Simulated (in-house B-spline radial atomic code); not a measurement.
# Hg⁶²⁺: excited configurations in jj coupling

How much energy does it take to promote electrons of Hg⁶²⁺ to other shells? Each configuration is solved by itself and compared with the reference.

Program: in-house B-spline radial atomic code version 1. Level of theory: Dirac-Hartree-Fock, average of configuration, Fermi nucleus, basis-set limit. These are calculated values, not measurements, unless marked.

### 1 Starting point

| Item | Value |
| --- | --- |
| element | mercury (Z = 80) |
| charge | +62 |
| electrons | 18 |
| configuration | 1s2 2s2 2p6 3s2 3p6 |
| Hamiltonian | Dirac-Coulomb |
| nucleus | Fermi, rms radius 5.465 fm |

Input settings:

```ini
Z = 80
electrons = 18.0
configuration = 1s2 2s2 2p6 3s2 3p6
hamiltonian = dirac
method = hf
spin_polarised = False
nucleus = fermi
rms_radius = 5.4648
mass_number = 202
atomic_mass = 201.970643604
speed_of_light = 137.035999084
```

From the earlier run of the reference: total energy -15457.763699 hartree. Levels, eight at most:

```tsv
orbital	occupation	energy (eV)	<r> (bohr)
1s1/2	2	-88508.0	0.01659
2s1/2	2	-19676.3	0.06856
2p1/2	2	-19079.9	0.05641
2p3/2	4	-17095.4	0.06476
3s1/2	2	-7701.81	0.1688
3p1/2	2	-7457.68	0.1587
3p3/2	4	-6942.72	0.1715
```

### 2 Run with 1s2 2s2 2p-1 2p+4 3s2 3p6 6s1

In configurations, a minus sign after the shell means j = l − 1/2 and a plus sign j = l + 1/2; the count of electrons follows.

Changes to the settings of step 1:

```diff
@@ -2,3 +2,3 @@
 electrons = 18.0
-configuration = 1s2 2s2 2p6 3s2 3p6
+configuration = 1s2 2s2 2p-1 2p+4 3s2 3p6 6s1
 hamiltonian = dirac
```

Main fields of the result record, rounded:

```text
status: converged
scf [iteration, energy, orbital gradient]:
  - [1, -14762.2785178, 14.2]
  - [2, -14819.0645095, 0.768]
  - [3, -14819.1189506, 0.371]
  - [4, -14819.1316326, 0.179]
  - [5, -14819.1354928, 0.00648]
  - [6, -14819.135497, 1.97e-05]
  - [7, -14819.135497, 4.78e-07]
energy [hartree]: {"total": -14819.135497, "kinetic": 17528.552896, "nuclear": -33642.2547719, "coulomb": 1465.98465179, "exact_exchange": -171.418272934}
breit [hartree]: {"gaunt": 19.5148, "retardation": -1.888412, "frequency_dependence": -0.4907939}
qed [hartree]: {"self_energy": 18.89379, "uehling": -3.891596, "wichmann_kroll": 0.1728804}
recoil [hartree]: 0.02958954
total_with_corrections [hartree]: -14786.7952378
orbitals [hartree, bohr; first row names the columns]:
  - ["name", "occ", "eps", "<r>"]
  - ["1s1/2", 2.0, -3271.3478, 0.016576]
  - ["2s1/2", 2.0, -733.79749, 0.06826]
  - ["2p1/2", 1.0, -714.82539, 0.056299]
  - ["2p3/2", 4.0, -640.14013, 0.06434]
  - ["3s1/2", 2.0, -288.21782, 0.16738]
  - ["3p1/2", 2.0, -279.4091, 0.15698]
  - ["3p3/2", 4.0, -260.37763, 0.16964]
  - ["6s1/2", 1.0, -62.128341, 0.76031]
sum_r [bohr^k]: {"-1": 420.5778, "1": 2.570931, "2": 0.9371255}
energy_minus_base [hartree]: 638.628202
energy_minus_base_with_corrections [hartree]: 636.608938
```

It took 0.27 s on 1 thread, shared host.

energy_minus_base is the energy less that of the reference run.

### 3 Run with 1s2 2s2 2p6 3s1 3p6 5d-1

Changes to the settings of step 2:

```diff
@@ -2,3 +2,3 @@
 electrons = 18.0
-configuration = 1s2 2s2 2p-1 2p+4 3s2 3p6 6s1
+configuration = 1s2 2s2 2p6 3s1 3p6 5d-1
 hamiltonian = dirac
```

Main fields:

```text
status: converged
scf [iteration, energy, orbital gradient]:
  - [1, -15203.380503, 15.7]
  - [2, -15258.5748387, 0.613]
  - [3, -15258.6603894, 0.293]
  - [4, -15258.6799058, 0.14]
  - [5, -15258.6856652, 0.00647]
  - [6, -15258.6856767, 1.12e-05]
  - [7, -15258.6856767, 1.95e-07]
energy [hartree]: {"total": -15258.6856767, "kinetic": 18097.5122906, "nuclear": -34753.3862509, "coulomb": 1581.27482024, "exact_exchange": -184.086536685}
breit [hartree]: {"gaunt": 21.44399, "retardation": -2.063112, "frequency_dependence": -0.4888393}
qed [hartree]: {"self_energy": 18.60364, "uehling": -3.84132, "wichmann_kroll": 0.170968}
recoil [hartree]: 0.02893899
total_with_corrections [hartree]: -15224.8314112
orbitals [hartree, bohr; first row names the columns]:
  - ["name", "occ", "eps", "<r>"]
  - ["1s1/2", 2.0, -3257.5675, 0.016588]
  - ["2s1/2", 2.0, -726.87008, 0.068575]
  - ["2p1/2", 2.0, -705.3555, 0.056364]
  - ["2p3/2", 4.0, -632.25696, 0.064708]
  - ["3s1/2", 1.0, -285.97135, 0.16823]
  - ["3p1/2", 2.0, -276.56674, 0.15813]
  - ["3p3/2", 4.0, -257.46471, 0.17085]
  - ["5d3/2", 1.0, -83.919701, 0.51491]
sum_r [bohr^k]: {"-1": 434.4661, "1": 2.22469, "2": 0.567282}
energy_minus_base [hartree]: 199.078022
energy_minus_base_with_corrections [hartree]: 198.572764
```

Wall time 0.31 s (1 thread, shared host).

### 4 1s2 2s2 2p-2 2p+3 3s2 3p6 6g+1

Changes to the settings of step 3:

```diff
@@ -2,3 +2,3 @@
 electrons = 18.0
-configuration = 1s2 2s2 2p6 3s1 3p6 5d-1
+configuration = 1s2 2s2 2p-2 2p+3 3s2 3p6 6g+1
 hamiltonian = dirac
```

Main fields:

```text
status: converged
scf [iteration, energy, orbital gradient]:
  - [1, -14830.0479925, 14.0]
  - [2, -14885.2247584, 0.678]
  - [3, -14885.2767752, 0.327]
  - [4, -14885.2888884, 0.158]
  - [5, -14885.2925715, 0.00574]
  - [6, -14885.2925757, 1.78e-05]
  - [7, -14885.2925757, 2.83e-07]
energy [hartree]: {"total": -14885.2925756, "kinetic": 17772.4865336, "nuclear": -33966.3878898, "coulomb": 1482.07373962, "exact_exchange": -173.464959143}
breit [hartree]: {"gaunt": 20.24913, "retardation": -1.879758, "frequency_dependence": -0.3872097}
qed [hartree]: {"self_energy": 18.80626, "uehling": -3.907918, "wichmann_kroll": 0.1737736}
recoil [hartree]: 0.02914247
total_with_corrections [hartree]: -14852.2091522
orbitals [hartree, bohr; first row names the columns]:
  - ["name", "occ", "eps", "<r>"]
  - ["1s1/2", 2.0, -3268.229, 0.016581]
  - ["2s1/2", 2.0, -732.94359, 0.068305]
  - ["2p1/2", 2.0, -713.04384, 0.056113]
  - ["2p3/2", 3.0, -639.44109, 0.064664]
  - ["3s1/2", 2.0, -287.9223, 0.16746]
  - ["3p1/2", 2.0, -279.44002, 0.15709]
  - ["3p3/2", 4.0, -259.94093, 0.16958]
  - ["6g9/2", 1.0, -55.439319, 0.69187]
sum_r [bohr^k]: {"-1": 424.6296, "1": 2.495298, "2": 0.8293471}
energy_minus_base [hartree]: 572.471123
energy_minus_base_with_corrections [hartree]: 571.195023
```

Run time: 0.38 s. Hardware: 1 thread, shared host.

Radial density 4πr²n(r) and radial functions P(r) = rR(r):

```tsv
r (bohr)	4πr²n	2p3/2	6g9/2
0.00145	19.21	0.0282	0.0000
0.00214	32.40	0.0578	0.0000
0.00317	52.02	0.1177	0.0000
0.00468	76.94	0.2337	0.0000
0.00691	101.7	0.4512	0.0000
0.0102	115.3	0.8355	0.0000
0.0151	109.3	1.4623	0.0000
0.0223	97.30	2.3342	0.0002
0.0330	108.6	3.2783	0.0009
0.0487	123.7	3.8028	0.0052
0.0720	83.10	3.3481	0.0260
0.106	49.61	1.9865	0.1098
0.157	62.38	0.6553	0.3760
0.232	26.63	0.0988	0.8826
0.344	2.645	0.0062	1.0095
0.508	0.1362	0.0002	-0.3571
0.750	2.162	0.0000	-1.4699
1.11	0.2858	0.0000	-0.5343
1.64	0.0006608	0.0000	-0.0257
2.42	6.058e-09	0.0000	-0.0001
```

On the record's full grid the radial density has clear maxima near r = 0.010, 0.049, 0.16, 0.75 bohr.

X-ray form factor of the spherical density:

```tsv
sinθ/λ (1/Å)	f (electrons)
0	18.000
0.1	17.940
0.2	17.766
0.3	17.500
0.4	17.171
0.6	16.440
0.8	15.731
1	15.057
1.4	13.569
1.8	11.843
2.5	9.129
4	5.924
6	4.347
```

### 5 Run with 1s2 2s2 2p-1 2p+4 3s2 3p6 4f+1

Changes to the settings of step 4:

```diff
@@ -2,3 +2,3 @@
 electrons = 18.0
-configuration = 1s2 2s2 2p-2 2p+3 3s2 3p6 6g+1
+configuration = 1s2 2s2 2p-1 2p+4 3s2 3p6 4f+1
 hamiltonian = dirac
```

Main fields:

```text
status: converged
scf [iteration, energy, orbital gradient]:
  - [1, -14827.3982237, 14.1]
  - [2, -14883.9600853, 0.767]
  - [3, -14884.0189377, 0.37]
  - [4, -14884.0325558, 0.179]
  - [5, -14884.0366676, 0.00641]
  - [6, -14884.0366729, 1.68e-05]
  - [7, -14884.0366729, 3.16e-07]
energy [hartree]: {"total": -14884.0366729, "kinetic": 17586.2657332, "nuclear": -33802.327034, "coulomb": 1503.89806523, "exact_exchange": -171.873437353}
breit [hartree]: {"gaunt": 19.48572, "retardation": -1.886081, "frequency_dependence": -0.4907376}
qed [hartree]: {"self_energy": 18.86124, "uehling": -3.885063, "wichmann_kroll": 0.1726005}
recoil [hartree]: 0.02978936
total_with_corrections [hartree]: -14851.7492014
orbitals [hartree, bohr; first row names the columns]:
  - ["name", "occ", "eps", "<r>"]
  - ["1s1/2", 2.0, -3269.1792, 0.016576]
  - ["2s1/2", 2.0, -731.4888, 0.06826]
  - ["2p1/2", 1.0, -712.54938, 0.056295]
  - ["2p3/2", 4.0, -637.85341, 0.064338]
  - ["3s1/2", 2.0, -286.06334, 0.16756]
  - ["3p1/2", 2.0, -277.21159, 0.15714]
  - ["3p3/2", 4.0, -258.28211, 0.16988]
  - ["4f7/2", 1.0, -127.03478, 0.27438]
sum_r [bohr^k]: {"-1": 422.5786, "1": 2.086617, "2": 0.3754002}
energy_minus_base [hartree]: 573.727026
energy_minus_base_with_corrections [hartree]: 571.654974
```

It took 0.31 s on 1 thread, shared host.

### 6 Configuration 1s2 2s2 2p-2 2p+3 3s2 3p6 7f-1

Changes to the settings of step 5:

```diff
@@ -2,3 +2,3 @@
 electrons = 18.0
-configuration = 1s2 2s2 2p-1 2p+4 3s2 3p6 4f+1
+configuration = 1s2 2s2 2p-2 2p+3 3s2 3p6 7f-1
 hamiltonian = dirac
```

Main fields:

```text
status: converged
scf [iteration, energy, orbital gradient]:
  - [1, -14815.9211383, 14.0]
  - [2, -14871.095087, 0.678]
  - [3, -14871.1469915, 0.327]
  - [4, -14871.1590816, 0.158]
  - [5, -14871.1627586, 0.00576]
  - [6, -14871.1627628, 1.86e-05]
  - [7, -14871.1627628, 2.88e-07]
energy [hartree]: {"total": -14871.1627627, "kinetic": 17758.6348505, "nuclear": -33930.4489222, "coulomb": 1474.13150824, "exact_exchange": -173.480199242}
breit [hartree]: {"gaunt": 20.25147, "retardation": -1.879968, "frequency_dependence": -0.3871117}
qed [hartree]: {"self_energy": 18.80578, "uehling": -3.907887, "wichmann_kroll": 0.1737722}
recoil [hartree]: 0.02910475
total_with_corrections [hartree]: -14838.0776037
orbitals [hartree, bohr; first row names the columns]:
  - ["name", "occ", "eps", "<r>"]
  - ["1s1/2", 2.0, -3268.6771, 0.016581]
  - ["2s1/2", 2.0, -733.39447, 0.068306]
  - ["2p1/2", 2.0, -713.49407, 0.056113]
  - ["2p3/2", 3.0, -639.89107, 0.064665]
  - ["3s1/2", 2.0, -288.41183, 0.16746]
  - ["3p1/2", 2.0, -279.93271, 0.1571]
  - ["3p3/2", 4.0, -260.42711, 0.16959]
  - ["7f5/2", 1.0, -41.309536, 1.0471]
sum_r [bohr^k]: {"-1": 424.1803, "1": 2.850585, "2": 1.529893}
energy_minus_base [hartree]: 586.600936
energy_minus_base_with_corrections [hartree]: 585.326572
```

Wall time 0.33 s (1 thread, shared host).

### 7 The excitation energies

| net move | configuration | energy above the reference (eV) | with Breit, QED, recoil (eV) | largest <r> (bohr) |
| --- | --- | --- | --- | --- |
| 3s → 5d3/2 | 1s2 2s2 2p6 3s1 3p6 5d-1 | 5417.19 | 5403.44 | 0.515 |
| 2p3/2 → 6g9/2 | 1s2 2s2 2p-2 2p+3 3s2 3p6 6g+1 | 15577.7 | 15543.0 | 0.692 |
| 2p1/2 → 4f7/2 | 1s2 2s2 2p-1 2p+4 3s2 3p6 4f+1 | 15611.9 | 15555.5 | 0.274 |
| 2p3/2 → 7f5/2 | 1s2 2s2 2p-2 2p+3 3s2 3p6 7f-1 | 15962.2 | 15927.5 | 1.05 |
| 2p1/2 → 6s | 1s2 2s2 2p-1 2p+4 3s2 3p6 6s1 | 17378.0 | 17323.0 | 0.760 |

What this shows: At the bottom stands 3s → 5d3/2 (5417.19 eV), at the top 2p1/2 → 6s (17378.0 eV). Koopmans' estimate of the ionisation threshold is 6942.72 eV; 4 configurations exceed it by over 2 % and could autoionise. These are averages over configurations, without correlation, not spectroscopic levels.
